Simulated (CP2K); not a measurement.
# GFN2-xTB run of SnHClF2 (SMILES [F][SnH]([F])[Cl])

What is the vertical electron affinity of SnHClF2 at GFN2-xTB? 

Program for the calculation: CP2K 2026.2.

1 further run of the same task is left out (set aside as unsound or not needed).

### 1 The system as given

The species is SnHClF2 (5 atoms), meant as a singlet with charge 0. As SMILES, `[F][SnH]([F])[Cl]`. The shape comes from GFN2-xTB, which is rough for such elements, and wasn't checked as a minimum.

Bond lengths: F1–Sn2 1.946 Å, Sn2–F3 1.947 Å, Sn2–Cl4 2.256 Å, Sn2–H5 1.697 Å. Angles: F1–Sn2–F3 103.4°, F1–Sn2–Cl4 104.6°, F3–Sn2–Cl4 104.6°, F1–Sn2–H5 104.8°, F3–Sn2–H5 104.8°, Cl4–Sn2–H5 131.5°.

### 2 Energy and forces at GFN2-xTB

The input, molecule.xyz:

```xyz
5

F     -0.195360    -0.794080     1.665170
Sn     0.144420    -0.060620    -0.105200
F     -0.216050     1.839410     0.115830
Cl    -1.559870    -0.820810    -1.373640
H      1.826860    -0.163900    -0.302160
```

The input, mol.inp:

```
&global
    project_name mol
    run_type ENERGY_FORCE
    print_level MEDIUM
&end global
&force_eval
    method QUICKSTEP
    &dft
        &qs
            method XTB
            eps_default 1.0E-10
            &xtb
                gfn_type TBLITE
                &tblite
                    method GFN2
                &end tblite
                check_atomic_charges F
            &end xtb
        &end qs
        &poisson
            periodic NONE
            poisson_solver ANALYTIC
        &end poisson
        &scf
            scf_guess ATOMIC
            eps_scf 1.0E-06
            max_scf 150
            added_mos 2
            &diagonalization
                algorithm STANDARD
            &end diagonalization
            &mixing
                method DIRECT_P_MIXING
                alpha 0.4
            &end mixing
        &end scf
        &print
            &moments
                periodic F
                reference COM
                max_moment 1
            &end moments
            &mo ON
                energies T
                occupation_numbers T
                ndigits 6
                &each
                    qs_scf 0
                &end each
                add_last NUMERIC
            &end mo
            &hirshfeld OFF
            &end hirshfeld
        &end print
    &end dft
    &subsys
        &cell
            abc 11.4 10.7 11
            periodic NONE
        &end cell
        &topology
            coord_file_name molecule.xyz
            coord_file_format XYZ
            &center_coordinates
            &end center_coordinates
        &end topology
    &end subsys
    &print
        &forces ON
        &end forces
    &end print
&end force_eval
```

Run with:

```
$ OMP_NUM_THREADS=1 cp2k.psmp -i mol.inp -o mol.out
```

The program printed:

```text
CP2K| version string:                                       CP2K version 2026.2
[...]
 GLOBAL| Method name                                                        CP2K
[...]
 GLOBAL| Run type                                                   ENERGY_FORCE
[...]
                             - Atoms:                                          5
[...]
                             - Spherical basis functions:                     27
[...]
 Number of electrons:                                                         26
[...]
  *** SCF run converged in    31 steps ***
[...]
  Fermi energy:                                                -0.36433155640299
[...]
 TB_DIPOLE| Moment [Debye]          2.13461785      -1.60403515      -2.75311466
 TB_DIPOLE| Derivative [a.u.]       0.00000000       0.00000000       0.00000000
[...]
 ENERGY| Total FORCE_EVAL ( QS ) energy [hartree]            -16.700169697480607
 FORCES| Atomic forces [hartree/bohr]
 FORCES|   Atom     x               y               z               |f|
 FORCES|      1 -1.62300602E-05  7.85638654E-05 -6.60545861E-05   1.03917776E-04
 FORCES|      2 -6.42609483E-05  6.63365105E-05  4.12123394E-05   1.01135844E-04
 FORCES|      3 -1.83710110E-06 -1.60334416E-04  2.41294204E-05   1.62150327E-04
 FORCES|      4  8.55448539E-05  3.34703404E-05  4.48702606E-05   1.02232705E-04
 FORCES|      5 -3.21674432E-06 -1.80363006E-05 -4.41574343E-05   4.78072650E-05
 FORCES| Sum    -5.19739416E-18 -2.33781093E-19  1.77809156E-17
 FORCES| Total atomic force                                       1.85264276E-17
[...]
```

Wall time 0.49 s (1 thread of Arm Neoverse N1, shared host); peak memory 0.14 GiB.

### 3 The doublet anion, same level

molecule.xyz is that of step 2.

The input, run.inp:

```
&FORCE_EVAL
  METHOD QUICKSTEP
  &DFT
    CHARGE -1
    MULTIPLICITY 2
    UKS T
    &QS
      METHOD XTB
      EPS_DEFAULT 1.0E-10
      &XTB
        GFN_TYPE TBLITE
        &TBLITE
          METHOD GFN2
        &END TBLITE
        CHECK_ATOMIC_CHARGES F
      &END XTB
    &END QS
    ! cluster boundary conditions
    &POISSON
      PERIODIC NONE
      POISSON_SOLVER ANALYTIC
    &END POISSON
    ! SCF settings
    &SCF
      SCF_GUESS ATOMIC
      EPS_SCF 1.0E-06
      MAX_SCF 150
      ADDED_MOS 2
      &DIAGONALIZATION
        ALGORITHM STANDARD
      &END DIAGONALIZATION
      &MIXING
        METHOD DIRECT_P_MIXING
        ALPHA 0.4
      &END MIXING
      &SMEAR ON
        METHOD FERMI_DIRAC
        ELECTRONIC_TEMPERATURE [K] 300
      &END SMEAR
    &END SCF
    &PRINT
      &MOMENTS
        PERIODIC F
        REFERENCE COM
        MAX_MOMENT 1
      &END MOMENTS
      &MO ON
        ENERGIES T
        OCCUPATION_NUMBERS T
        NDIGITS 6
        &EACH
          QS_SCF 0
        &END EACH
        ADD_LAST NUMERIC
      &END MO
      &HIRSHFELD OFF
      &END HIRSHFELD
    &END PRINT
  &END DFT
  &SUBSYS
    ! vacuum box
    &CELL
      ABC 11.4 10.7 11
      PERIODIC NONE
    &END CELL
    &TOPOLOGY
      COORD_FILE_NAME molecule.xyz
      COORD_FILE_FORMAT XYZ
      &CENTER_COORDINATES
      &END CENTER_COORDINATES
    &END TOPOLOGY
  &END SUBSYS
  ! extra output
  &PRINT
    &FORCES ON
    &END FORCES
  &END PRINT
&END FORCE_EVAL
&GLOBAL
  PROJECT_NAME run
  RUN_TYPE ENERGY_FORCE
  PRINT_LEVEL MEDIUM
&END GLOBAL
```

Run with:

```
$ OMP_NUM_THREADS=1 cp2k.psmp -i run.inp -o run.out
```

The program printed:

```text
CP2K| version string:                                       CP2K version 2026.2
[...]
 GLOBAL| Method name                                                        CP2K
[...]
 GLOBAL| Run type                                                   ENERGY_FORCE
[...]
                             - Atoms:                                          5
[...]
                             - Spherical basis functions:                     27
[...]
 Number of electrons:                                                         14
[...]
  *** SCF run converged in    21 steps ***
[...]
  Fermi energy:                                                -0.11786981145299
[...]
 TB_DIPOLE| Moment [Debye]          1.71146387      -1.03410528      -1.77940599
 TB_DIPOLE| Derivative [a.u.]       0.00000000       0.00000000       0.00000000
[...]
 ENERGY| Total FORCE_EVAL ( QS ) energy [hartree]            -16.929513366856334
 FORCES| Atomic forces [hartree/bohr]
 FORCES|   Atom     x               y               z               |f|
 FORCES|      1 -8.23496446E-03 -1.90734216E-02  5.20607679E-02   5.60529536E-02
 FORCES|      2 -3.23809820E-03 -9.21841526E-03 -1.58114286E-02   1.85867085E-02
 FORCES|      3 -8.81456061E-03  5.46441924E-02  8.67657484E-03   5.60264866E-02
 FORCES|      4 -6.19480028E-02 -2.52290936E-02 -4.20036408E-02   7.89833404E-02
 FORCES|      5  8.22356261E-02 -1.12326203E-03 -2.92227344E-03   8.22951979E-02
 FORCES| Sum    -2.77555756E-17  1.30104261E-18 -3.12250226E-17
 FORCES| Total atomic force                                       4.17979273E-17
[...]
```

Wall time 0.51 s (1 thread of Arm Neoverse N1, shared host); peak memory 0.14 GiB.

### 4 Results

Level: GFN2-xTB.

| quantity | value |
| --- | --- |
| singlet SnHClF2: total energy | -16.70017 Eh |
| singlet SnHClF2: dipole moment (from atomic charges alone) | 3.84 D |
| singlet SnHClF2: HOMO energy | -12.97 eV |
| singlet SnHClF2: LUMO energy | -9.02 eV |
| singlet SnHClF2: HOMO–LUMO gap | 3.95 eV |
| singlet SnHClF2: largest force on an atom | 0.008 eV/Å |
| doublet anion: total energy | -16.92951 Eh |
| doublet anion: HOMO energy (highest over α and β) | -3.51 eV |
| doublet anion: LUMO energy (lowest over α and β) | -2.90 eV |
| doublet anion: largest force on an atom | 4.232 eV/Å |
| vertical electron affinity (to the doublet anion) | 6.241 eV |

**Reading.** At fixed nuclei the extra electron is bound by 6.24 eV (144 kcal/mol). A minimal valence basis can't be trusted even for the sign of an electron affinity. No empirical shift is applied, and without it xTB methods put this difference several eV too high. The dipole (singlet SnHClF2) comes from point charges on the atoms alone, without atomic dipoles, so it is partial.
